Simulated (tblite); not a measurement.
**CH8AlBSi (SMILES BC[SiH2][AlH2]): GFN2-xTB**

What is the vertical singlet–triplet gap of CH8AlBSi at GFN2-xTB? Input form: a Python script.

Program for the calculation: tblite 0.8.0.

31 further runs of the same task are left out: 31 set aside as unsound or not needed.

**1. The system as given**

CH8AlBSi has 12 atoms, charge 0, and is taken as a singlet. As SMILES, `BC[SiH2][AlH2]`. Geometry: relaxed at PBE0-D4/def2-TZVP. This is one conformer, not always the lowest.

Bond lengths: B1–C2 1.530 Å, C2–Si3 1.924 Å, Si3–Al4 2.451 Å, B1–H5 1.198 Å, B1–H6 1.199 Å, C2–H7 1.090 Å, C2–H8 1.089 Å, Si3–H9 1.488 Å, Si3–H10 1.506 Å, Al4–H11 1.587 Å, Al4–H12 1.588 Å. Some angles: B1–C2–Si3 90.8°, C2–Si3–Al4 113.1°, B1–C2–H7 117.7°, B1–C2–H8 117.7°, Si3–C2–H7 105.8°, Si3–C2–H8 109.7°, C2–B1–H5 120.5°, C2–B1–H6 120.2°, C2–Si3–H9 109.0°, C2–Si3–H10 106.2°.

**2. Energy and forces at GFN2-xTB**

Contents of script.py:

```python
import json
import numpy as np
from tblite.interface import Calculator

symbols = ["B", "C", "Si", "Al", "H", "H", "H", "H", "H", "H", "H", "H"]
numbers = np.array([5, 6, 14, 13, 1, 1, 1, 1, 1, 1, 1, 1])
positions = np.array([
    [-1.054400, 1.528100, 0.768500],
    [-1.257300, 0.381100, -0.223800],
    [0.260900, -0.552400, 0.500800],
    [1.809100, -1.350900, -1.223500],
    [-0.405400, 2.488200, 0.464700],
    [-1.488700, 1.446200, 1.882900],
    [-2.112100, -0.277600, -0.069200],
    [-1.090900, 0.590100, -1.279500],
    [-0.216600, -1.577700, 1.468300],
    [1.015400, 0.452200, 1.331200],
    [2.667500, -2.670900, -1.021700],
    [1.949300, -0.511500, -2.564600],
]) / 0.5291772

tb = Calculator("GFN2-xTB", numbers, positions, charge=0, uhf=0)
tb.set("accuracy", 0.1)
tb.add("spin-polarization", 1.0)
result = tb.singlepoint()

print(f"Total energy: {result.get('energy') * 27.211386:.8f} eV")
eps = np.atleast_2d(result.get("orbital-energies")) * 27.211386
occ = np.atleast_2d(result.get("orbital-occupations"))
filled = occ.sum(axis=0) if eps.shape[0] == 1 else occ[0]
homo = np.nonzero(filled > 0.5)[0].max()
print(f"HOMO {eps[0, homo]:.4f} eV")
if homo + 1 < eps.shape[1]:
    print(f"LUMO {eps[0, homo + 1]:.4f} eV, gap {eps[0, homo + 1] - eps[0, homo]:.4f} eV")
mu = result.get("dipole") * 2.541746
print(f"dipole: {np.linalg.norm(mu):.4f} D, components " + " ".join(f"{c:.4f}" for c in mu))
q = result.get("charges")
g = result.get("gradient")
print("atom     charge      dE/dx        dE/dy        dE/dz   (Eh/bohr)")
for i, s in enumerate(symbols):
    print(f"{s:<2}{i + 1:<3} {q[i]:9.4f} {g[i, 0]:12.7f} {g[i, 1]:12.7f} {g[i, 2]:12.7f}")
print(f"gradient norm {np.linalg.norm(g):.6f} Eh/bohr")
out = {k: np.asarray(result.get(k)).tolist() for k in ("energy", "gradient", "charges", "dipole", "orbital-energies", "orbital-occupations")}
out.update(symbols=symbols, positions=(positions * 0.529177210903).tolist())
json.dump(out, open("results.json", "w"))
```

Command:

```bash
$ python script.py
```

What it wrote:

```text
------------------------------------------------------------
  cycle        total energy    energy error   density error
------------------------------------------------------------
      1     -10.01585909698  -1.0124439E+01   4.3105966E-01
      2     -10.16902354187  -1.5316444E-01   2.7167704E-01
      3     -10.14150251350   2.7521028E-02   1.4345917E-01
      4     -10.19512492801  -5.3622415E-02   4.6861056E-02
      5     -10.20212790424  -7.0029762E-03   1.7517094E-02
      6     -10.20243602962  -3.0812538E-04   1.1245423E-02
      7     -10.20252713242  -9.1102798E-05   5.8124758E-03
      8     -10.20252967688  -2.5444619E-06   3.1947681E-03
      9     -10.20254528710  -1.5610222E-05   1.4219354E-03
     10     -10.20255074201  -5.4549035E-06   7.4103880E-04
     11     -10.20255280694  -2.0649340E-06   2.3963936E-04
     12     -10.20255287492  -6.7979615E-08   5.3151308E-05
     13     -10.20255289531  -2.0389491E-08   2.1418487E-05
     14     -10.20255289599  -6.7645445E-10   9.0365150E-06
     15     -10.20255289653  -5.4471805E-10   2.9021516E-06
     16     -10.20255289658  -4.7798210E-11   1.1523926E-06
------------------------------------------------------------

 total:                                   0.016 sec
Total energy: -277.62560505 eV
HOMO -9.8747 eV
LUMO -6.5775 eV, gap 3.2972 eV
dipole: 1.0310 D, components -0.1675 -0.9876 -0.2443
atom     charge      dE/dx        dE/dy        dE/dz   (Eh/bohr)
B 1      0.2193    0.0033107   -0.0131894   -0.0081050
C 2     -0.2178    0.0019093    0.0007365   -0.0028041
Si3      0.4077   -0.0179911    0.0077412   -0.0004779
Al4      0.3236    0.0065912   -0.0019146   -0.0015592
H 5     -0.1265    0.0069566    0.0085774   -0.0026201
H 6     -0.1224   -0.0026264   -0.0021699    0.0114943
H 7      0.0202   -0.0000305   -0.0044075    0.0052233
H 8      0.0177    0.0033270    0.0016639   -0.0010077
H 9     -0.0875    0.0007163   -0.0027661   -0.0009326
H 10    -0.1101    0.0006802    0.0053045   -0.0013533
H 11    -0.1622    0.0001706   -0.0042163    0.0033975
H 12    -0.1620   -0.0030139    0.0046401   -0.0012553
gradient norm 0.033633 Eh/bohr
```

Run time: 0.21 s. Hardware: 1 thread of Intel Xeon at 2.70GHz, shared host.

**3. The triplet, same level**

Contents of run.py:

```python
import json
import numpy as np
from tblite.interface import Calculator

symbols = ["B", "C", "Si", "Al", "H", "H", "H", "H", "H", "H", "H", "H"]
numbers = np.array([5, 6, 14, 13, 1, 1, 1, 1, 1, 1, 1, 1])
positions = np.array([
    [-1.054400, 1.528100, 0.768500],
    [-1.257300, 0.381100, -0.223800],
    [0.260900, -0.552400, 0.500800],
    [1.809100, -1.350900, -1.223500],
    [-0.405400, 2.488200, 0.464700],
    [-1.488700, 1.446200, 1.882900],
    [-2.112100, -0.277600, -0.069200],
    [-1.090900, 0.590100, -1.279500],
    [-0.216600, -1.577700, 1.468300],
    [1.015400, 0.452200, 1.331200],
    [2.667500, -2.670900, -1.021700],
    [1.949300, -0.511500, -2.564600],
]) / 0.529177210903  # angstrom to bohr

tb = Calculator("GFN2-xTB", numbers, positions, charge=0, uhf=2)
tb.set("accuracy", 0.1)
tb.add("spin-polarization", 1.0)
sp = tb.singlepoint()

print(f"E(total): {sp.get('energy') * 2625.4996:.8f} kJ/mol")
eps = np.atleast_2d(sp.get("orbital-energies")) * 27.211386
occ = np.atleast_2d(sp.get("orbital-occupations"))
filled = occ.sum(axis=0) if eps.shape[0] == 1 else occ[0]
homo = np.nonzero(filled > 0.5)[0].max()
print(f"HOMO {eps[0, homo]:.4f} eV")
if homo + 1 < eps.shape[1]:
    print(f"LUMO {eps[0, homo + 1]:.4f} eV, gap {eps[0, homo + 1] - eps[0, homo]:.4f} eV")
mu = sp.get("dipole") * 2.541746
print(f"dipole: {np.linalg.norm(mu):.4f} D, components " + " ".join(f"{c:.4f}" for c in mu))
q = sp.get("charges")
g = sp.get("gradient")
print("atom     charge      dE/dx        dE/dy        dE/dz   (Eh/bohr)")
for i, s in enumerate(symbols):
    print(f"{s:<2}{i + 1:<3} {q[i]:9.4f} {g[i, 0]:12.7f} {g[i, 1]:12.7f} {g[i, 2]:12.7f}")
print(f"gradient norm {np.linalg.norm(g):.6f} Eh/bohr")
out = {k: np.asarray(sp.get(k)).tolist() for k in ("energy", "gradient", "charges", "dipole", "orbital-energies", "orbital-occupations")}
out.update(symbols=symbols, positions=(positions * 0.529177210903).tolist())
json.dump(out, open("results.json", "w"))
```

Command:

```bash
$ python run.py
```

What it wrote:

```text
------------------------------------------------------------
  cycle        total energy    energy error   density error
------------------------------------------------------------
      1     -9.672528061704  -9.7811076E+00   4.2459260E-01
      2     -9.244080862176   4.2844720E-01   2.9043216E-01
      3     -9.612160485881  -3.6807962E-01   2.8520382E-01
      4     -10.01419864337  -4.0203816E-01   1.5643937E-01
      5     -10.05730971585  -4.3111072E-02   1.2166061E-01
      6     -10.01852101880   3.8788697E-02   1.0120506E-01
      7     -10.07083709330  -5.2316075E-02   1.3554832E-01
      8     -10.07010964316   7.2745014E-04   1.3052230E-01
      9     -10.03089252430   3.9217119E-02   1.9436535E-01
     10     -10.02283474904   8.0577753E-03   1.9985319E-01
     11     -10.04670313527  -2.3868386E-02   1.5610909E-01
     12     -10.03194302239   1.4760113E-02   1.8158198E-01
     13     -10.03865827828  -6.7152559E-03   1.7030499E-01
     14     -10.04653772867  -7.8794504E-03   1.5624989E-01
     15     -10.06205623750  -1.5518509E-02   1.2711483E-01
     16     -10.06703736788  -4.9811304E-03   1.1463953E-01
     17     -10.07310422833  -6.0668604E-03   9.7186120E-02
     18     -10.08109455949  -7.9903312E-03   8.2311010E-02
     19     -10.08232487329  -1.2303138E-03   7.1482444E-02
     20     -10.08469079106  -2.3659178E-03   4.4085996E-02
     21     -10.08503893115  -3.4814008E-04   4.0947543E-02
     22     -10.08616098087  -1.1220497E-03   3.0521192E-02
     23     -10.08681794765  -6.5696678E-04   2.0064171E-02
     24     -10.08716262831  -3.4468066E-04   1.0150716E-02
     25     -10.08732505476  -1.6242645E-04   1.0995226E-02
     26     -10.08732215468   2.9000836E-06   1.1409777E-02
     27     -10.08733617750  -1.4022821E-05   1.0491080E-02
     28     -10.08737599293  -3.9815433E-05   8.0453866E-03
     29     -10.08739517471  -1.9181775E-05   4.4966417E-03
     30     -10.08739264506   2.5296431E-06   3.3834309E-03
     31     -10.08740066942  -8.0243597E-06   8.2663571E-04
     32     -10.08740147504  -8.0561853E-07   4.6307243E-04
     33     -10.08740186059  -3.8554573E-07   2.5203557E-04
     34     -10.08740196880  -1.0821230E-07   1.5916577E-04
     35     -10.08740200116  -3.2360592E-08   1.1190197E-04
     36     -10.08740201270  -1.1542202E-08   3.7831298E-05
     37     -10.08740201315  -4.4797233E-10   1.3306050E-05
     38     -10.08740201319  -4.3645088E-11   6.2913347E-06
     39     -10.08740201320  -7.0432549E-12   5.1552578E-06
     40     -10.08740201321  -1.0130563E-11   1.6902744E-06
------------------------------------------------------------

 total:                                   0.052 sec
E(total): -26484.46995072 kJ/mol
HOMO -6.6620 eV
LUMO -6.5174 eV, gap 0.1446 eV
dipole: 0.9372 D, components -0.5823 -0.5646 0.4695
atom     charge      dE/dx        dE/dy        dE/dz   (Eh/bohr)
B 1      0.2187    0.0044086   -0.0162925   -0.0073257
C 2     -0.2066   -0.0010913    0.0038348    0.0043147
Si3      0.4108   -0.0065381    0.0090230    0.0003545
Al4      0.2122   -0.0006658   -0.0032139    0.0045037
H 5     -0.1273    0.0070297    0.0090414   -0.0027006
H 6     -0.1323   -0.0027882   -0.0016500    0.0114388
H 7      0.0213   -0.0007780   -0.0047624    0.0049084
H 8      0.0254    0.0048355    0.0002934   -0.0021884
H 9     -0.0710   -0.0031758   -0.0001357   -0.0027051
H 10    -0.0815   -0.0055137    0.0025515   -0.0089417
H 11    -0.1384    0.0041804   -0.0054840    0.0022763
H 12    -0.1313    0.0000968    0.0067943   -0.0039349
gradient norm 0.033653 Eh/bohr
```

Wall time 0.24 s (1 thread of Intel Xeon at 2.70GHz, shared host).

**4. Results**

Level: GFN2-xTB.

| quantity | value |
| --- | --- |
| singlet: total energy | -10.20255 Eh |
| singlet: dipole moment | 1.03 D |
| singlet: HOMO energy | -9.87 eV |
| singlet: LUMO energy | -6.58 eV |
| singlet: HOMO–LUMO gap | 3.30 eV |
| singlet: largest force on an atom | 1.007 eV/Å |
| triplet: total energy | -10.08740 Eh |
| triplet: dipole moment | 0.94 D |
| triplet: HOMO energy (as the program lists it) | -6.66 eV |
| triplet: LUMO energy (as the program lists it) | -6.52 eV |
| triplet: largest force on an atom | 0.946 eV/Å |
| vertical energy of the triplet above the singlet | 3.133 eV |

In words: At this shape the triplet lies 3.13 eV (72 kcal/mol) above the singlet. The largest force (singlet) is 1.01 eV/Å: the shape isn't a stationary point for this species at this level. Mulliken charges (triplet) run from -0.21 on C2 to +0.41 on Si3.
